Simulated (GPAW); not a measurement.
# HfIn4SiO6 (C2) in GPAW: relaxation of cell and atoms with PBE+D3(BJ)

Aim: the relaxation of cell and atoms of HfIn4SiO6 with PBE+D3(BJ).

Everything below comes from runs of GPAW 26.7.0. Logs are shortened: lines on timing, memory, paths and dates and some standing lists are left out, and cuts for length are marked. The log counts tension as positive stress, the text compression.

### Step 1. The structure

The structure is monoclinic, space group C2 (No. 5). Conventional cell: a = 5.432 Å, b = 9.407 Å, c = 7.636 Å, α = 90.00°, β = 104.07°, γ = 90.00°. Hf (site symmetry 2) is surrounded by 6 O at 2.13 to 2.14 Å. In (site symmetry 2) is surrounded by 2 O at 2.73 Å and 4 In at 3.12 Å. Around In (site symmetry 2) lie 6 O at 2.23 Å. In (site symmetry 2) is surrounded by 2 O at 2.73 Å and 3 In at 3.07 to 3.12 Å. In (site symmetry 2) is surrounded by 2 O at 2.73 Å and 3 In at 3.07 to 3.12 Å. Si (site symmetry 2) has 6 O at 1.85 Å as nearest neighbours. O (site symmetry 1) has 1 Si at 1.85 Å as nearest neighbours. Around O (site symmetry 1) lie 1 Si at 1.85 Å.

The cell was built by a generator and needn't be a form met in nature.

### Step 2. Relaxation of cell and atoms, PBE+D3(BJ)

Contents of run.py:

```python
from ase import Atoms
from ase.calculators.mixing import SumCalculator
from ase.filters import FrechetCellFilter
from ase.io import write
from ase.optimize import BFGS
from dftd3.ase import DFTD3
from gpaw import GPAW, PW

atoms = Atoms(['Hf', 'In', 'In', 'In', 'In', 'Si', 'O', 'O', 'O', 'O', 'O', 'O'],
              cell=[[2.71585, -4.70357, 0.00833],
                    [2.71585, 4.70357, 0.00833],
                    [-1.87915, 0.0, 7.40127]],
              scaled_positions=[[0.78835, 0.21165, 0.0],
                                [0.62175, 0.37825, 0.5],
                                [0.45502, 0.54498, 0.0],
                                [0.28407, 0.71593, 0.5],
                                [0.95814, 0.04186, 0.5],
                                [0.12168, 0.87832, 0.0],
                                [0.06219, 0.11415, 0.86666],
                                [0.88585, 0.93781, 0.13334],
                                [0.7949, 0.53784, 0.86663],
                                [0.46216, 0.2051, 0.13337],
                                [0.15352, 0.62879, 0.13333],
                                [0.37121, 0.84648, 0.86667]],
              pbc=True)

calc = GPAW(mode=PW(800),
            xc='PBE',
            kpts={'size': (3, 3, 2), 'gamma': True},
            occupations={'name': 'fermi-dirac', 'width': 0.05},
            nbands=83,
            convergence={'density': 1e-05, 'forces': 0.0001},
            maxiter=150,
            txt='gpaw.txt')
atoms.calc = SumCalculator([calc, DFTD3(method='pbe', damping='d3bj')])
opt = BFGS(FrechetCellFilter(atoms), trajectory='relax.traj', logfile='-')
done = opt.run(fmax=0.02, steps=60)
calc.write('gs.gpw')
write('result.traj', atoms)
print('Converged:', done)
print('Cell:', atoms.cell.cellpar().round(4))
print('Volume:', round(atoms.get_volume(), 4))
print(atoms.get_scaled_positions().round(5))
```

Potentials or basis: GPAW PAW data sets (gpaw-data 1.2.1), pw.

Command:

```console
$ OMP_NUM_THREADS=1 python run.py
```

gpaw.txt:

```text
__  _  _
 | _ |_)|_||  |
 |__||  | ||/\| - 26.7.0

Input parameters:
  mode=PW(ecut=800.0),
  convergence={'density': 1e-05, 'forces': 0.0001},
  kpts=MonkhorstPack(size=(3, 3, 2), gamma=True),
  maxiter=150,
  nbands=83,
  occupations=Occupations(name='fermi-dirac', width=0.05),
  xc=XC(name='PBE')

Diagonalizing LCAO Hamiltonian
Converting LCAO to pw mode

                  O

          O      O

                  In

                In
                  O
              In     Si O
               O
                   In
                 Hf

Atoms  # Å, Bohr magnetons
|    | symbol |         x |         y |        z |    initial magnetic moments |
|----|--------|-----------|-----------|----------|-----------------------------|
|  0 |     Hf |  2.715850 | -2.712549 | 0.008330 | ( 0.0000,  0.0000,  0.0000) |
|  1 |     In |  1.776275 | -1.145319 | 3.708965 | ( 0.0000,  0.0000,  0.0000) |
|  2 |     In |  2.715850 |  0.423133 | 0.008330 | ( 0.0000,  0.0000,  0.0000) |
|  3 |     In |  1.776275 |  2.031284 | 3.708965 | ( 0.0000,  0.0000,  0.0000) |
|  4 |     In |  1.776275 | -4.309787 | 3.708965 | ( 0.0000,  0.0000,  0.0000) |
|  5 |     Si |  2.715850 |  3.558909 | 0.008330 | ( 0.0000,  0.0000,  0.0000) |
|  6 |      O | -1.149671 |  0.244397 | 6.415854 | ( 0.0000,  0.0000,  0.0000) |
|  7 |      O |  4.702221 |  0.244397 | 1.002076 | ( 0.0000,  0.0000,  0.0000) |
|  8 |      O |  1.990994 | -1.209100 | 6.425264 | ( 0.0000,  0.0000,  0.0000) |
|  9 |      O |  1.561556 | -1.209100 | 0.992666 | ( 0.0000,  0.0000,  0.0000) |
| 10 |      O |  1.874090 |  2.235466 | 0.993328 | ( 0.0000,  0.0000,  0.0000) |
| 11 |      O |  1.678460 |  2.235466 | 6.424602 | ( 0.0000,  0.0000,  0.0000) |

Unit cell  # Å
| periodic |         x |         y |        z |  lengths |     angles |
|----------|-----------|-----------|----------|----------|------------|
|      yes |  2.715850 | -4.703570 | 0.008330 | 5.431343 |  96.982456 |
|      yes |  2.715850 |  4.703570 | 0.008330 | 5.431343 |  96.982456 |
|      yes | -1.879150 |  0.000000 | 7.401270 | 7.636099 | 119.995334 |
[... 222 lines left out ...]
Fermi level: 7.567
Eigenvalues  # (at kpt = [0.000, 0.000, 0.000])
| band index |      eig [eV] | occ [0-2] |
|------------|---------------|-----------|
|          0 |       -56.320 |     2.000 |
|        ... |               |           |
|         45 |         3.351 |     2.000 |
|         46 |         3.391 |     2.000 |
|         47 |         3.768 |     2.000 |
|         48 |         3.856 |     2.000 |
|         49 |         6.779 |     2.000 |
|         50 |         6.975 |     2.000 |
[... 8 lines left out ...]
|         59 |         9.639 |     0.000 |
|         60 |        11.692 |     0.000 |
|        ... |               |           |
|         82 |        19.794 |     0.000 |

No gap
No difference between direct/indirect transitions

Stress tensor  # eV/Ang^3
|         x |        y |         z |
|-----------|----------|-----------|
| -0.000778 | 0.000000 | -0.000105 |
|  0.000000 | 0.000322 |  0.000000 |
| -0.000105 | 0.000000 | -0.004339 |

Forces  # eV/Ang
|        x |        y |        z |
|----------|----------|----------|
|  0.00000 | -0.00399 |  0.00000 |  # Hf   0
|  0.00000 | -0.07339 |  0.00000 |  # In   1
|  0.00000 |  0.00740 |  0.00000 |  # In   2
|  0.00000 |  0.25255 |  0.00000 |  # In   3
| -0.00000 | -0.18625 |  0.00000 |  # In   4
|  0.00000 |  0.00215 |  0.00000 |  # Si   5
|  0.14221 |  0.07150 |  0.00239 |  # O    6
| -0.14221 |  0.07150 | -0.00239 |  # O    7
| -0.13407 |  0.09271 | -0.00122 |  # O    8
|  0.13407 |  0.09271 |  0.00122 |  # O    9
|  0.00879 | -0.16344 | -0.01077 |  # O   10
| -0.00879 | -0.16344 |  0.01077 |  # O   11

Interpolating wave functions to new cell

                  O

          O      O

                  In

                In
                  O
              In     Si O
               O
                   In
                 Hf
[... 4248 lines left out ...]
|         47 |         3.959 |     2.000 |
|         48 |         4.035 |     2.000 |
|         49 |         7.212 |     2.000 |
|         50 |         7.394 |     2.000 |
[... 8 lines left out ...]
|         59 |         9.890 |     0.000 |
|         60 |        12.043 |     0.000 |
|        ... |               |           |
|         82 |        20.107 |     0.000 |

No gap
No difference between direct/indirect transitions

Stress tensor  # eV/Ang^3
|         x |         y |         z |
|-----------|-----------|-----------|
| -0.017735 |  0.000000 | -0.000084 |
|  0.000000 | -0.017395 | -0.000000 |
| -0.000084 | -0.000000 | -0.013489 |

Forces  # eV/Ang
|        x |        y |        z |
|----------|----------|----------|
|  0.00000 | -0.00635 |  0.00000 |  # Hf   0
| -0.00000 | -0.02833 |  0.00000 |  # In   1
| -0
[... cut ...]
.00003 | -0.00000 |  # Si   5
| -0.00655 |  0.01111 | -0.00357 |  # O    6
|  0.00655 |  0.01111 |  0.00357 |  # O    7
| -0.00380 | -0.00780 | -0.00148 |  # O    8
|  0.00380 | -0.00780 |  0.00148 |  # O    9
| -0.01013 |  0.00142 |  0.00283 |  # O   10
|  0.01013 |  0.00142 | -0.00283 |  # O   11

Interpolating wave functions to new cell

                  O

          O      O

                  In

                In
                  O
              In     Si O
                O
                   In
                 Hf

Atoms  # Å, Bohr magnetons
|    | symbol |         x |         y |        z |    initial magnetic moments |
|----|--------|-----------|-----------|----------|-----------------------------|
|  0 |     Hf |  2.695704 | -2.693541 | 0.008802 | ( 0.0000,  0.0000,  0.0000) |
|  1 |     In |  1.763843 | -1.174596 | 3.675878 | ( 0.0000,  0.0000,  0.0000) |
|  2 |     In |  2.695704 |  0.420680 | 0.008802 | ( 0.0000,  0.0000,  0.0000) |
|  3 |     In |  1.763843 |  2.070410 | 3.675878 | ( 0.0000,  0.0000,  0.0000) |
|  4 |     In |  1.763843 | -4.299822 | 3.675878 | ( 0.0000,  0.0000,  0.0000) |
|  5 |     Si |  2.695704 |  3.534896 | 0.008802 | ( 0.0000,  0.0000,  0.0000) |
|  6 |      O | -1.127835 |  0.243144 | 6.347783 | ( 0.0000,  0.0000,  0.0000) |
|  7 |      O |  4.655520 |  0.243144 | 1.003973 | ( 0.0000,  0.0000,  0.0000) |
|  8 |      O |  1.970855 | -1.191343 | 6.356301 | ( 0.0000,  0.0000,  0.0000) |
|  9 |      O |  1.556830 | -1.191343 | 0.995455 | ( 0.0000,  0.0000,  0.0000) |
| 10 |      O |  1.865160 |  2.211499 | 0.994610 | ( 0.0000,  0.0000,  0.0000) |
| 11 |      O |  1.662525 |  2.211499 | 6.357146 | ( 0.0000,  0.0000,  0.0000) |
[... 1478 lines left out ...]
Stress tensor  # eV/Ang^3
|         x |         y |         z |
|-----------|-----------|-----------|
| -0.015887 | -0.000000 | -0.000095 |
| -0.000000 | -0.015958 | -0.000000 |
| -0.000095 | -0.000000 | -0.015313 |

Forces  # eV/Ang
|        x |        y |        z |
|----------|----------|----------|
|  0.00000 |  0.01800 | -0.00000 |  # Hf   0
|  0.00000 |  0.00654 | -0.00000 |  # In   1
|  0.00000 | -0.00391 |  0.00000 |  # In   2
|  0.00000 | -0.02001 |  0.00000 |  # In   3
|  0.00000 |  0.00503 | -0.00000 |  # In   4
|  0.00000 |  0.00304 | -0.00000 |  # Si   5
| -0.00028 | -0.00738 | -0.00557 |  # O    6
|  0.00028 | -0.00738 |  0.00557 |  # O    7
| -0.00241 | -0.00249 | -0.00948 |  # O    8
|  0.00241 | -0.00249 |  0.00948 |  # O    9
|  0.00242 |  0.00558 |  0.00800 |  # O   10
| -0.00242 |  0.00558 | -0.00800 |  # O   11

# Writing to gs.gpw (mode='')
```

stdout:

```text
Step          Energy          fmax
BFGS:    0      -79.116800        0.255240
BFGS:    1      -79.122630        0.256681
BFGS:    2      -79.148358        0.217997
BFGS:    3      -79.151453        0.143208
BFGS:    4      -79.156192        0.105010
BFGS:    5      -79.159503        0.089237
[... 12 lines left out ...]
BFGS:   18      -79.165172        0.027085
BFGS:   19      -79.165299        0.017236
Converged: True
Cell: [  5.3998   5.3998   7.5497  96.9998  96.9998 120.025 ]
Volume: 184.8446
[[0.78837 0.21163 1.     ]
 [0.62758 0.37242 0.5    ]
 [0.4549  0.5451  0.     ]
 [0.27758 0.72242 0.5    ]
 [0.95968 0.04032 0.5    ]
 [0.12161 0.87839 0.     ]
 [0.06342 0.11585 0.86509]
 [0.88415 0.93658 0.13491]
 [0.79228 0.53711 0.86506]
 [0.46289 0.20772 0.13494]
 [0.1555  0.62914 0.13485]
 [0.37086 0.8445  0.86515]]
```

Wall time 59 min (1 thread of Arm Neoverse V1, shared host); peak memory 0.95 GiB.

What came out:

```
Free energy                            : -79.1737 eV
Relaxed volume                         : 15.40 Å³/atom
Relaxed cell                           : a = 5.400 Å, b = 5.400 Å, c = 7.550 Å, α = 97.00°, β = 97.00°, γ = 120.02°
Space group after relaxing (to 0.05 Å) : C2 (No. 5)
Energy gained by relaxing              : 4.0 meV/atom
Ionic steps                            : 20
Pressure after relaxing                : 0.0 GPa
Largest force after relaxing           : 0.017 eV/Å
Band gap on the k mesh                 : none (metal or under the smearing width)
Dispersion energy per atom             : -0.231 eV
```

Forces on the atoms (eV/Å):
```
Hf   0.000  0.017  0.000
In   0.000  0.006  0.000
In   0.000 -0.004  0.000
In   0.000 -0.017  0.000
In   0.000  0.003  0.000
Si   0.000  0.003  0.000
O    0.000 -0.007 -0.006
O    0.000 -0.007  0.006
O   -0.003 -0.003 -0.009
O    0.003 -0.003  0.009
O    0.002  0.005  0.008
O   -0.002  0.005 -0.008
```

The path:
| step | energy change (eV) | largest force (eV/Å) | pressure (GPa) | volume (Å³) |
| --- | --- | --- | --- | --- |
| 1 | 0.0000 | 0.2552 | -2.11 | 189.24 |
| 2 | -0.0058 | 0.2568 | -2.03 | 189.10 |
| 3 | -0.0316 | 0.2187 | -1.05 | 187.62 |
| 4 | -0.0347 | 0.1436 | -1.14 | 187.71 |
| 5 | -0.0394 | 0.0730 | -1.04 | 187.49 |
| 6 | -0.0427 | 0.0713 | -0.74 | 186.93 |
| 7 | -0.0437 | 0.0742 | -0.53 | 186.55 |
| 8 | -0.0445 | 0.0999 | -0.36 | 186.21 |
| 9 | -0.0453 | 0.1016 | -0.22 | 185.86 |
| 10 | -0.0460 | 0.0764 | -0.15 | 185.62 |
| 11 | -0.0465 | 0.0517 | -0.13 | 185.49 |
| 12 | -0.0469 | 0.0491 | -0.10 | 185.37 |
| 13 | -0.0474 | 0.0376 | -0.04 | 185.20 |
| 14 | -0.0476 | 0.0451 | 0.05 | 185.03 |
| 15 | -0.0477 | 0.0361 | 0.12 | 184.93 |
| 16 | -0.0479 | 0.0224 | 0.16 | 184.86 |
| 17 | -0.0480 | 0.0263 | 0.18 | 184.81 |
| 18 | -0.0482 | 0.0281 | 0.18 | 184.77 |
| 19 | -0.0484 | 0.0272 | 0.12 | 184.79 |
| 20 | -0.0485 | 0.0173 | 0.04 | 184.84 |

Final structure:
```
Hf In Si O
1.0
     2.69889   -4.67699    0.00902
     2.69889    4.67699    0.00902
    -1.86527    0.00000    7.31570
Hf In Si O
1 4 1 6
Direct
  0.78837 0.21163 0.00000
  0.62758 0.37242 0.50000
  0.45490 0.54510 0.00000
  0.27758 0.72242 0.50000
  0.95968 0.04032 0.50000
  0.12161 0.87839 0.00000
  0.06342 0.11585 0.86509
  0.88415 0.93658 0.13491
  0.79228 0.53711 0.86506
  0.46289 0.20772 0.13494
  0.15550 0.62914 0.13485
  0.37086 0.84450 0.86515
```

Levels at points of the mesh, in eV from the Fermi level:
```csv
k point,band 49,band 50,band 51,band 52,band 53,band 54,band 55,band 56
"(0.00, 0.00, 0.00)",-3.95,-0.77,-0.60,-0.54,-0.38,0.07,0.09,0.38
"(0.00, 0.00, 0.50)",-3.67,-1.25,-0.75,-0.57,-0.38,-0.34,0.06,0.11
```

Caveat: the k mesh is coarse (spacing up to 0.46 Å⁻¹), so the values aren't converged; the real-space grid changes only in steps as the cell moves; pairwise dispersion overbinds metals, which lowers pressure and volume.
